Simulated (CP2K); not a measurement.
# MNDO run of CH6Al2Si (SMILES [AlH2][CH]1[AlH][SiH2]1), part 2 of 2

CP2K 2026.2. The steps go on from the part before.

## 3. The doublet anion at the same level

Contents of molecule.xyz:

```xyz
10

Al    -0.083900     2.012020     0.337040
C      0.067100     0.055040     0.447610
Al    -0.920210    -1.610750     0.842030
Si     0.371210    -1.346440    -1.144800
H     -0.737770     2.799410    -0.839300
H      0.494880     2.978050     1.419700
H      1.003810    -0.044410     1.049220
H     -1.872590    -2.502850     1.757840
H     -0.139180    -0.822520    -2.431150
H      1.816650    -1.517570    -1.438200
```

Contents of mol.inp:

```
&global
  project mol
  run_type ENERGY
  print_level MEDIUM
&end

&force_eval
  method QS
  &dft
    charge -1
    multiplicity 2
    spin_polarized T
    &qs
      method MNDO
      eps_default 1.0E-10
      &se
        &coulomb
          cutoff [angstrom] 50
          rc_range [angstrom] 0
        &end
        &exchange
          cutoff [angstrom] 50
          rc_range [angstrom] 0
        &end
      &end
    &end
    &poisson
      periodic NONE
      poisson_solver ANALYTIC
    &end
    &scf
      scf_guess ATOMIC
      eps_scf 1.0E-07
      max_scf 40
      &ot
        minimizer CG
        preconditioner FULL_SINGLE_INVERSE
      &end
      &outer_scf
        eps_scf 1.0E-07
        max_scf 10
      &end
    &end
    &print
      &moments
        periodic F
        reference COM
        max_moment 1
      &end
      &mo_cubes
        nlumo 3
        nhomo -1
        write_cube F
      &end
      &hirshfeld OFF
      &end
    &end
  &end
  &subsys
    &cell
      abc 15.7 17.5 16.2
      periodic NONE
    &end
    &topology
      coord_file_name molecule.xyz
      coord_file_format XYZ
      &center_coordinates
      &end
    &end
  &end
&end
```

On the command line:

```sh
OMP_NUM_THREADS=1 cp2k.psmp -i mol.inp > mol.out 2>&1
```

The log of the run:

```text
CP2K| version string:                                       CP2K version 2026.2
 CP2K| Input file name                                                   mol.inp

 GLOBAL| Basis set file name                                           BASIS_SET
 GLOBAL| Potential file name                                           POTENTIAL
 GLOBAL| Coordinate file name                                       molecule.xyz
 GLOBAL| Method name                                                        CP2K
 GLOBAL| Project name                                                        mol
 GLOBAL| Run type                                                         ENERGY
 GLOBAL| FFT library                                                       FFTW3
 GLOBAL| Diagonalization library                                       ScaLAPACK
 GLOBAL| Global print level                                               MEDIUM
 GLOBAL| Total number of message passing processes                             1
 GLOBAL| Number of threads for this process                                    1
 GLOBAL| CPU model name                                 Intel(R) Xeon(R) 6975P-C

 CELL| Volume [angstrom^3]:                                          4450.950000
 CELL| Vector a [angstrom]:      15.700     0.000     0.000   |a| =    15.700000
 CELL| Vector b [angstrom]:       0.000    17.500     0.000   |b| =    17.500000
 CELL| Vector c [angstrom]:       0.000     0.000    16.200   |c| =    16.200000
 CELL| Angle (b,c), alpha [degree]:                                    90.000000
 CELL| Angle (a,c), beta  [degree]:                                    90.000000
 CELL| Angle (a,b), gamma [degree]:                                    90.000000
 CELL| Numerically orthorhombic:                                             YES
 CELL| Periodicity                                                          NONE

 GENERATE|  Preliminary Number of Bonds generated:                             0
 GENERATE|  Achieved consistency in connectivity generation.

                                   2008 - 2015

 SEMIEMPIRICAL|                             Coulomb Integral cutoff/taper values
 SEMIEMPIRICAL| Cutoff [a.u.]                                             94.486
 SEMIEMPIRICAL| Taper  [a.u.]                                             94.486
 SEMIEMPIRICAL| Range  [a.u.]                                              0.000

 SEMIEMPIRICAL|                            Exchange Integral cutoff/taper values
 SEMIEMPIRICAL| Cutoff [a.u.]                                             94.486
 SEMIEMPIRICAL| Taper  [a.u.]                                             94.486
 SEMIEMPIRICAL| Range  [a.u.]                                              0.000

 ATOMIC KIND INFORMATION

  1. Atomic kind: Al                                    Number of atoms:       2

     Orbital Basis Set                                          Aluminium_STO-6G

       Number of orbital shell sets:                                           2
       Number of orbital shells:                                               2
       Number of primitive Cartesian functions:                               12
       Number of Cartesian basis functions:                                    4
       Number of spherical basis functions:                                    4
       Norm type:                                                              2

     AE Potential information for                                      Aluminium
       Gaussian exponent of the core charge distribution:               1.436369
       Electronic configuration (s p d ...):                       2   1   0   0

  2. Atomic kind: C                                     Number of atoms:       1

     Orbital Basis Set                                             Carbon_STO-6G

       Number of orbital shell sets:                                           2
       Number of orbital shells:                                               2
       Number of primitive Cartesian functions:                               12
       Number of Cartesian basis functions:                                    4
       Number of spherical basis functions:                                    4
       Norm type:                                                              2

     AE Potential information for                                         Carbon
       Gaussian exponent of the core charge distribution:               3.373250
       Electronic configuration (s p d ...):                       2   2   0   0

  3. Atomic kind: Si                                    Number of atoms:       1

     Orbital Basis Set                                            Silicon_STO-6G

       Number of orbital shell sets:                                           2
       Number of orbital shells:                                               2
       Number of primitive Cartesian functions:                               12
       Number of Cartesian basis functions:                                    4
       Number of spherical basis functions:                                    4
       Norm type:                                                              2

     AE Potential information for                                        Silicon
       Gaussian exponent of the core charge distribution:               1.623245
       Electronic configuration (s p d ...):                       2   2   0   0

  4. Atomic kind: H                                     Number of atoms:       6

     Orbital Basis Set                                           Hydrogen_STO-6G

[... 97 lines left out ...]
  Step     Update method      Time    Convergence         Total energy    Change
[... 14 lines left out ...]
  Total energy [eV]:                                         -391.95468880994338

  Atomic reference energy [eV]:                               396.30671709864896
  Heat of formation [kcal/mol]:                               100.36016446899006

  outer SCF iter =    1 RMS gradient =   0.16E-02 energy =        -14.4040704022

  ----------------------------------- OT ---------------------------------------
  Minimizer      : CG                  : conjugate gradient
  Preconditioner : FULL_SINGLE_INVERSE : inversion of
                                         H + eS - 2*(Sc)(c^T*H*c+const)(Sc)^T
  Precond_solver : DEFAULT
  Line search    : 2PNT                : 2 energies, one gradient
  stepsize       :    0.08000000                  energy_gap     :    0.08000000
  eps_taylor     :   0.10000E-15                  max_taylor     :             4
  ----------------------------------- OT ---------------------------------------

  Step     Update method      Time    Convergence         Total energy    Change
  ------------------------------------------------------------------------------
     1 OT CG       0.80E-01    0.0     0.00263450       -14.4044064253 -3.36E-04
     - OT LS       0.32E+00    0.0                      -14.4046458844
     2 OT CG       0.32E+00    0.0     0.00153301       -14.4051594682 -7.53E-04
[... 75 lines of this table left out ...]
    40 OT CG       0.48E+00    0.0     0.00000028       -14.4129097679 -1.96E-11

  Leaving inner SCF loop after reaching    40 steps.

  Core-core repulsion energy [eV]:                            834.49737253279727
  Core Hamiltonian energy [eV]:                              -559.37913900434614
  Two-electron integral energy [eV]:                        -1334.62690742756467
  Electronic energy [eV]:                                   -1226.69259271812848

  Total energy [eV]:                                         -392.19522018533127

  Atomic reference energy [eV]:                               396.30671709864896
  Heat of formation [kcal/mol]:                                94.81337874231397

  outer SCF iter =    2 RMS gradient =   0.28E-06 energy =        -14.4129097679

  ----------------------------------- OT ---------------------------------------
  Minimizer      : CG                  : conjugate gradient
  Preconditioner : FULL_SINGLE_INVERSE : inversion of
                                         H + eS - 2*(Sc)(c^T*H*c+const)(Sc)^T
  Precond_solver : DEFAULT
  Line search    : 2PNT                : 2 energies, one gradient
  stepsize       :    0.08000000                  energy_gap     :    0.08000000
  eps_taylor     :   0.10000E-15                  max_taylor     :             4
  ----------------------------------- OT ---------------------------------------

  Step     Update method      Time    Convergence         Total energy    Change
  ------------------------------------------------------------------------------
     1 OT CG       0.80E-01    0.0     0.00000020       -14.4129097680 -1.12E-11
     - OT LS       0.32E+00    0.0                      -14.4129097680
     2 OT CG       0.32E+00    0.0     0.00000014       -14.4129097680 -4.00E-12
[... 9 lines of this table left out ...]
     7 OT CG       0.54E+00    0.0     0.00000007       -14.4129097680 -1.41E-12

  *** SCF run converged in     7 steps ***

  Core-core repulsion energy [eV]:                            834.49737253279727
  Core Hamiltonian energy [eV]:                              -559.37915643700296
  Two-electron integral energy [eV]:                        -1334.62687256423669
  Electronic energy [eV]:                                   -1226.69259271912119

  Total energy [eV]:                                         -392.19522018632404

  Atomic reference energy [eV]:                               396.30671709864896
  Heat of formation [kcal/mol]:                                94.81337871942065

  outer SCF iter =    3 RMS gradient =   0.75E-07 energy =        -14.4129097680
  outer SCF loop converged in   3 iterations or  171 steps

 POPULATION ANALYSIS

 # Atom  Element  Kind  Atomic population (alpha,beta)   Net charge  Spin moment
      1     Al       1           1.223020     1.208900     0.568080     0.014120
      3     Al       1           2.475036     1.212474    -0.687510     1.262562
      2     C        2           2.162305     2.215563    -0.377867    -0.053258
[... 6 lines of this table left out ...]
     10     H        4           0.682360     0.684820    -0.367180    -0.002460
 # Total charge and spin        11.000000    10.000000    -1.000000

 SE_DIPOLE| Dipole type                                             non-periodic
 SE_DIPOLE| Moment [a.u.]          -0.72703914      -0.91601237       0.80478339
 SE_DIPOLE| Moment [Debye]         -1.84794899      -2.32827099       2.04555515
 SE_DIPOLE| Derivative [a.u.]       0.00000000       0.00000000       0.00000000

 *** WARNING in qs_scf_post_se.F:140 :: Printing of MO cube files not ***
 *** implemented for Semi-Empirical method.                           ***

 ENERGY| Total FORCE_EVAL ( QS ) energy [hartree]            -14.412909767976711

 MEMORY| Estimated peak process memory [MiB]                                 188

 -------------------------------------------------------------------------------
 ----                             MULTIGRID INFO                            ----
 -------------------------------------------------------------------------------
 total grid count     :          1806              cutoff [a.u.]            1.00

 -------------------------------------------------------------------------------
 -                                                                             -
 -                                T I M I N G                                  -
 -                                                                             -
 -------------------------------------------------------------------------------
 SUBROUTINE                       CALLS  ASD         SELF TIME        TOTAL TIME
                                MAXIMUM       AVERAGE  MAXIMUM  AVERAGE  MAXIMUM
 CP2K                                 1  1.0    0.005    0.005    1.787    1.787
 qs_energies                          1  2.0    0.000    0.000    1.774    1.774
 scf_env_do_scf                       1  3.0    0.000    0.000    1.769    1.769
 scf_env_do_scf_inner_loop          171  4.0    0.011    0.011    1.730    1.730
 qs_scf_new_mos                     171  5.0    0.002    0.002    1.547    1.547
 qs_scf_loop_do_ot                  171  6.0    0.001    0.001    1.545    1.545
 ot_scf_mini                        171  7.0    0.003    0.003    1.436    1.436
 dbcsr_multiply_generic            4556 10.0    0.080    0.080    1.289    1.289
 ot_mini                            171  8.0    0.001    0.001    0.684    0.684
 make_m2s                          9112 11.0    0.041    0.041    0.622    0.622
 qs_ot_get_derivative               174  9.0    0.001    0.001    0.610    0.610
 qs_ot_get_p                        348  8.0    0.001    0.001    0.558    0.558
 qs_ot_get_derivative_diag          148 10.0    0.002    0.002    0.410    0.410
 make_images                       9112 12.0    0.084    0.084    0.388    0.388
 qs_ot_p2m_diag                     301  9.0    0.007    0.007    0.322    0.322
 -------------------------------------------------------------------------------

 -------------------------------------------------------------------------------
```

It took 2.8 s on 1 thread of Intel Xeon 6975P-C (Granite Rapids), shared host; peak memory 0.19 GiB.

## 4. Outcome

The summary covers parts 1 to 2.

Level: MNDO.

```
                                         quantity           value
                   singlet CH6Al2Si: total energy    -14.37472 Eh
                  singlet CH6Al2Si: dipole moment          2.41 D
                    singlet CH6Al2Si: HOMO energy        -7.67 eV
                    singlet CH6Al2Si: LUMO energy        -0.64 eV
                  singlet CH6Al2Si: HOMO–LUMO gap         7.03 eV
              singlet CH6Al2Si: heat of formation  118.8 kcal/mol
                      doublet anion: total energy    -14.41291 Eh
                 doublet anion: heat of formation   94.8 kcal/mol
vertical electron affinity (to the doublet anion)        1.039 eV
```

What this shows: At fixed nuclei the extra electron is bound by 1.04 eV (24 kcal/mol). A minimal valence basis can't be trusted even for the sign of an electron affinity.
